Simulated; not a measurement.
A first try at a ladder of basis sets of CHBrCl, SMILES Cl[CH]Br, using the DFT code, driven from Python.

Run as a notebook:

In [1]:
```python
import dft as az
```

In [2]:
```python
GEOMETRY = '''
Cl   -1.47590    0.19130   -0.60830
C     0.05940    0.11940   -0.02420
Br    0.72180   -1.38940    0.73210
H     0.75020    1.01840   -0.12000
'''
```

In [3]:
```python
molecule = az.Crystal.molecule()
for line in GEOMETRY.strip().splitlines():
    symbol, *xyz = line.split()
    molecule = molecule.atom(symbol, [float(v) for v in xyz])
```

In [4]:
```python
calculation = molecule.calculation()
calculation = calculation.functional('hf')
calculation = calculation.spin('collinear', total=1)
calculation = calculation.charge(-1)
```

In [5]:
```python
energies = {}
for basis in ['def2-SVP', 'def2-SVPD', 'def2-TZVP', 'def2-TZVPP']:
    rep = calculation.basis(gaussian=basis).run(threads=1, pin='off').report
    size = rep['n_frozen'] + rep['n_occupied'][0] + rep['n_virtual'][0]
    energies[basis] = (rep['reference_energy_ev'] / 27.211386246, rep['free_energy_ev'] / 27.211386246)
    print(f'{basis:14s} {size:4d} orbitals  reference {energies[basis][0]:14.6f} Ha  total {energies[basis][1]:14.6f} Ha')

last = energies['def2-TZVPP'][1]
for basis, (_, total) in energies.items():
    print(f'{basis:14s} lies {27.211386 * (total - last):9.4f} eV above def2-TZVPP')
```
```text
Traceback (most recent call last):
  File "<cell 5>", line 3, in <module>
    rep = calculation.basis(gaussian=basis).run(threads=1, pin='off').report
          ~~~~~~~~~~~~~~~~~~~~~~~~~~~~~~~~~~~~~^^^^^^^^^^^^^^^^^^^^^^
  ...
dft.GaussianBasisError: a molecule whose nuclei and cores have a total charge of 59 cannot have a net charge of -1 together with 1 unpaired electrons
```

Why does it end like this?

The fault: the net charge is wrong for this system. The change:

```diff
--- before
+++ after
@@
 calculation = calculation.spin('collinear', total=1)
-calculation = calculation.charge(-1)
```

Notebook, run cell by cell (the value of a cell's last expression is shown):

(earlier cells as before)

**Cell 4**
```python
calculation = molecule.calculation()
calculation = calculation.functional('hf')
calculation = calculation.spin('collinear', total=1)
```

**Cell 5**
```python
energies = {}
for basis in ['def2-SVP', 'def2-SVPD', 'def2-TZVP', 'def2-TZVPP']:
    rep = calculation.basis(gaussian=basis).run(threads=1, pin='off').report
    size = rep['n_frozen'] + rep['n_occupied'][0] + rep['n_virtual'][0]
    energies[basis] = (rep['reference_energy_ev'] / 27.211386246, rep['free_energy_ev'] / 27.211386246)
    print(f'{basis:14s} {size:4d} orbitals  reference {energies[basis][0]:14.6f} Ha  total {energies[basis][1]:14.6f} Ha')

last = energies['def2-TZVPP'][1]
for basis, (_, total) in energies.items():
    print(f'{basis:14s} lies {27.211386 * (total - last):9.4f} eV above def2-TZVPP')
```
Output:
```text
def2-SVP         69 orbitals  reference   -3069.809449 Ha  total   -3069.809449 Ha
def2-SVPD        96 orbitals  reference   -3069.821765 Ha  total   -3069.821765 Ha
def2-TZVP       122 orbitals  reference   -3070.331635 Ha  total   -3070.331635 Ha
def2-TZVPP      135 orbitals  reference   -3070.332106 Ha  total   -3070.332106 Ha
def2-SVP       lies   14.2222 eV above def2-TZVPP
def2-SVPD      lies   13.8871 eV above def2-TZVPP
def2-TZVP      lies    0.0128 eV above def2-TZVPP
def2-TZVPP     lies    0.0000 eV above def2-TZVPP
```

The drop along the ladder measures the basis error, and is no property of the molecule. The geometry is a force-field or estimated start, not a minimum of this method, and the last set is no limit. Much of the fall in a total is atomic energy, which cancels in bond and reaction energies. The species is open-shell (spin multiplicity 2). Hardware and time: 18 s on 1 thread of Arm Neoverse N1 (shared host), peak memory 0.39 GiB.
